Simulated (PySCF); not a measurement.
# 1,5,5-trimethylcyclopentadiene (C₈H₁₂): a tour of settings, part 3 of 3

PySCF 2.14.0. Atoms count from 0.

## 5. Shielding tensors: mPW1PW91/pcseg-1

What the job is given:

```
{"job": {"kind": "nmr", "xc": "mPW1PW91", "basis": "pcseg-1", "pop": false, "scf": {"guess": "random", "max_cycle": 66}}, "charge": 0, "multiplicity": 1}
C      1.771652    -0.422616    -1.128717
C      0.738503     0.409091    -0.458474
C      0.672940     1.746307    -0.391579
C     -0.502940     2.143697     0.358513
C     -1.162238     1.051816     0.754147
C     -0.445935    -0.183696     0.277757
C     -0.001363    -1.043423     1.465031
C     -1.341228    -1.004143    -0.656170
H      2.525833     0.208635    -1.592749
H      1.321128    -1.049542    -1.898676
H      2.261380    -1.080446    -0.410221
H      1.372336     2.443120    -0.820070
H     -0.773019     3.167813     0.548720
H     -2.069878     1.003509     1.327315
H      0.530396    -1.926360     1.117375
H      0.654177    -0.471733     2.118042
H     -0.868379    -1.365601     2.037404
H     -2.236521    -1.324436    -0.127770
H     -0.813536    -1.887310    -1.009700
H     -1.638455    -0.404005    -1.513214
```

Level: GIAO mPW1PW91/pcseg-1 NMR shielding, non-relativistic, gas phase.

What it wrote:

```text
start from random orthonormal orbitals
final grid: 154128 points
cycle   1  E = -231.5994674883  dE = -1.796e+02  |g| = 1.143e+01  |ddm| = 5.031e+02
cycle   2  E = -213.8207252346  dE =  1.778e+01  |g| = 1.021e+01  |ddm| = 9.671e+01
cycle   3  E = -272.9808438556  dE = -5.916e+01  |g| = 7.885e+00  |ddm| = 1.322e+02
cycle   4  E = -274.3276797485  dE = -1.347e+00  |g| = 8.814e+00  |ddm| = 1.113e+02
cycle   5  E = -311.4077935543  dE = -3.708e+01  |g| = 1.319e+00  |ddm| = 3.449e+01
cycle   6  E = -311.6269349993  dE = -2.191e-01  |g| = 1.042e+00  |ddm| = 3.119e+00
cycle   7  E = -311.8846334615  dE = -2.577e-01  |g| = 3.319e-01  |ddm| = 1.379e+00
cycle   8  E = -311.9059744208  dE = -2.134e-02  |g| = 1.847e-01  |ddm| = 4.961e-01
cycle   9  E = -311.9145510389  dE = -8.577e-03  |g| = 6.302e-02  |ddm| = 2.396e-01
cycle  10  E = -311.9154670959  dE = -9.161e-04  |g| = 2.545e-02  |ddm| = 8.909e-02
cycle  11  E = -311.9156234986  dE = -1.564e-04  |g| = 8.604e-03  |ddm| = 3.280e-02
cycle  12  E = -311.9156422811  dE = -1.878e-05  |g| = 1.525e-03  |ddm| = 1.300e-02
cycle  13  E = -311.9156428357  dE = -5.546e-07  |g| = 5.408e-04  |ddm| = 2.854e-03
cycle  14  E = -311.9156429149  dE = -7.918e-08  |g| = 1.110e-04  |ddm| = 8.648e-04
cycle  15  E = -311.9156429182  dE = -3.305e-09  |g| = 3.119e-05  |ddm| = 1.935e-04
cycle  16  E = -311.9156429184  dE = -2.013e-10  |g| = 1.694e-05  |ddm| = 4.868e-05
converged SCF energy = -311.9156429184

GIAO shielding tensors (ppm)
atom      isotropic    diamagn.    paramagn.     s11        s22        s33       span
  0 C      180.049     244.032     -63.983    168.976    176.684    194.485     25.508
  1 C       32.616     262.803    -230.187    -66.543     13.586    150.806    217.350
  2 C       65.523     252.793    -187.270    -21.479     79.303    138.746    160.225
  3 C       61.943     254.678    -192.735    -35.675     65.203    156.301    191.976
  4 C       43.109     255.814    -212.705    -55.201     41.143    143.385    198.587
  5 C      137.608     244.914    -107.306    128.045    133.092    151.686     23.642
  6 C      170.691     246.113     -75.422    156.417    160.821    194.835     38.418
  7 C      170.673     246.108     -75.436    156.446    160.788    194.784     38.338
  8 H       29.597      28.811       0.786     24.771     28.405     35.616     10.845
  9 H       29.965      29.314       0.651     25.150     29.199     35.547     10.397
 10 H       29.963      29.315       0.649     25.149     29.199     35.542     10.393
 11 H       25.743      33.382      -7.639     23.864     24.392     28.974      5.110
 12 H       25.468      31.636      -6.168     24.051     24.321     28.032      3.981
 13 H       25.372      33.590      -8.218     23.214     24.914     27.989      4.775
 14 H       30.603      31.267      -0.664     26.670     29.352     35.786      9.116
 15 H       31.321      30.629       0.692     26.824     28.314     38.824     11.999
 16 H       30.411      30.918      -0.506     26.295     28.165     36.774     10.479
 17 H       30.407      30.910      -0.503     26.287     28.165     36.769     10.482
 18 H       30.599      31.260      -0.661     26.668     29.351     35.778      9.109
 19 H       31.317      30.625       0.693     26.822     28.313     38.817     11.995
```

Wall time 35 s (1 thread of Intel Xeon Platinum 8488C, shared host); peak memory 0.87 GiB.

Despite a poor start guess, the SCF converged in 16 cycles.

The references, computed at this level on geometries of the same kind, shield at (ppm): 1H TMS 31.91, 13C TMS 196.4. Their shielding less the atom's gives the shift. The references are single molecules in the gas phase. Atoms listed in one row are averaged.

```
                       atoms                           environment  σ (ppm)  δ (ppm)
                          C1       fully substituted alkene carbon     32.6    163.8
                          C4                             alkene CH     43.1    153.3
                          C3                             alkene CH     61.9    134.5
                          C2                             alkene CH     65.5    130.9
                          C5         allylic quaternary sp3 carbon    137.6     58.8
                      C6, C7                         methyl carbon    170.7     25.7
                          C0                 allylic methyl carbon    180.0     16.3
                         H13              hydrogen on an alkene CH    25.37     6.54
                         H12              hydrogen on an alkene CH    25.47     6.45
                         H11              hydrogen on an alkene CH    25.74     6.17
                 H8, H9, H10  hydrogen on an allylic methyl carbon    29.84     2.07
H14, H15, H16, H17, H18, H19           hydrogen on a methyl carbon    30.78     1.14
```

Ring of atoms C1, C2, C3, C4, C5: NICS(0) -2.0, NICS(1) -4.8, NICS(1)zz -8.3 ppm (means of both faces).

## 6. Excited states and response: SCAN/def2-SVPD

What the job is given:

```
{"job": {"kind": "uv", "xc": "SCAN", "basis": "def2-SVPD", "nstates": 12, "ntriplets": 5, "tda": true, "scf": {"level_shift": 0.9, "max_cycle": 63}}, "charge": 0, "multiplicity": 1}
C      1.824802    -0.435294    -1.162579
C      0.760658     0.421364    -0.472228
C      0.693128     1.798696    -0.403326
C     -0.518028     2.208008     0.369268
C     -1.197105     1.083370     0.776771
C     -0.459313    -0.189207     0.286090
C     -0.001404    -1.074726     1.508982
C     -1.381465    -1.034267    -0.675855
H      2.601608     0.214894    -1.640531
H      1.360762    -1.081028    -1.955636
H      2.329221    -1.112859    -0.422528
H      1.413506     2.516414    -0.844672
H     -0.796210     3.262847     0.565182
H     -2.131974     1.033614     1.367134
H      0.546308    -1.984151     1.150896
H      0.673802    -0.485885     2.181583
H     -0.894430    -1.406569     2.098526
H     -2.303617    -1.364169    -0.131603
H     -0.837942    -1.943929    -1.039991
H     -1.687609    -0.416125    -1.558610
```

Level: SCAN/def2-SVPD.

What it wrote:

```text
NotImplementedError: meta-GGA kernel
```

Run time: 2.8 min. Hardware: 1 thread of Intel Xeon Platinum 8488C, shared host; peak memory 0.88 GiB.

Diagnosis: This response code has no terms for the kinetic-energy density, so it refuses meta-GGA functionals here. Besides, the coordinates were scaled in this input. Cure: take a GGA or a hybrid, or another code, and undo the other change.

## 7. Comparing the runs: electronic excitations

Excitations and ground-state properties, with basis size and wall time:

```
           run  lowest singlet (eV)  brightest (eV)      f  gap (eV)  α (Å³)  μ (D)  functions  time
 LDA/def2-SVPD                 4.67            4.67  0.086      3.66   14.13   0.71        256  67 s
PBE0/def2-SVPD                 4.89            4.89  0.090      5.62   13.49   0.63        256  41 s
```

## 8. Results

What follows sums up all 3 parts.

| quantity | value |
| --- | --- |
| lowest singlet (LDA/def2-SVPD) | 4.67 eV (265 nm), f = 0.086 |
| potential on the surface of density 0.002 e/bohr³, 1st and 99th percentile | -0.76 V and 0.67 V |
| largest coupling of the table (HSE06/cc-pVDZ) | 1J(C,H) C4–H13, 157.7 Hz |
| 13C shifts against TMS (mPW1PW91/pcseg-1, means over atoms taken as alike) | 163.8, 153.3, 134.5, 130.9, 58.8, 25.7, 16.3 ppm |
| 1H shifts against TMS (mPW1PW91/pcseg-1, means over atoms taken as alike) | 6.54, 6.45, 6.17, 2.07, 1.14 ppm |
| range of the lowest singlet | 4.67 to 4.89 eV |
| property runs in this session | 5, of which 1 failed and 0 gave unsound results |

In words: Single values in the summary come from the first sound run of each kind (LDA/def2-SVPD; HSE06/cc-pVDZ; mPW1PW91/pcseg-1), which need not be the best level. The lowest singlet, at 4.67 eV, is HOMO→LUMO 0.96 and is bright. By nearest atom (LDA/def2-SVPD), the HOMO sits on C1, C4 about 26 % each; C2 16 % and the LUMO on C1, C4 about 21 % each; C2, C3 about 12 % each. In the run at HSE06/cc-pVDZ, the largest coupling of the table is C4–H13, 157.7 Hz, of which the Fermi-contact term gives 156.9 Hz. Couplings across rotatable bonds belong to this one conformer; where others are populated, the observed values are averages. At mPW1PW91/pcseg-1: The widest tensor belongs to C1: span 217 ppm, with a paramagnetic part of -230 ppm. The lowest singlet runs from 4.67 eV (LDA/def2-SVPD) to 4.89 eV (PBE0/def2-SVPD), while the orbital gap spans 3.66 to 5.62 eV: the excitation energy moves far less from run to run than the orbital gap does. The lowest state need not be the same one in every run. Couplings from bases without tight functions are rough.
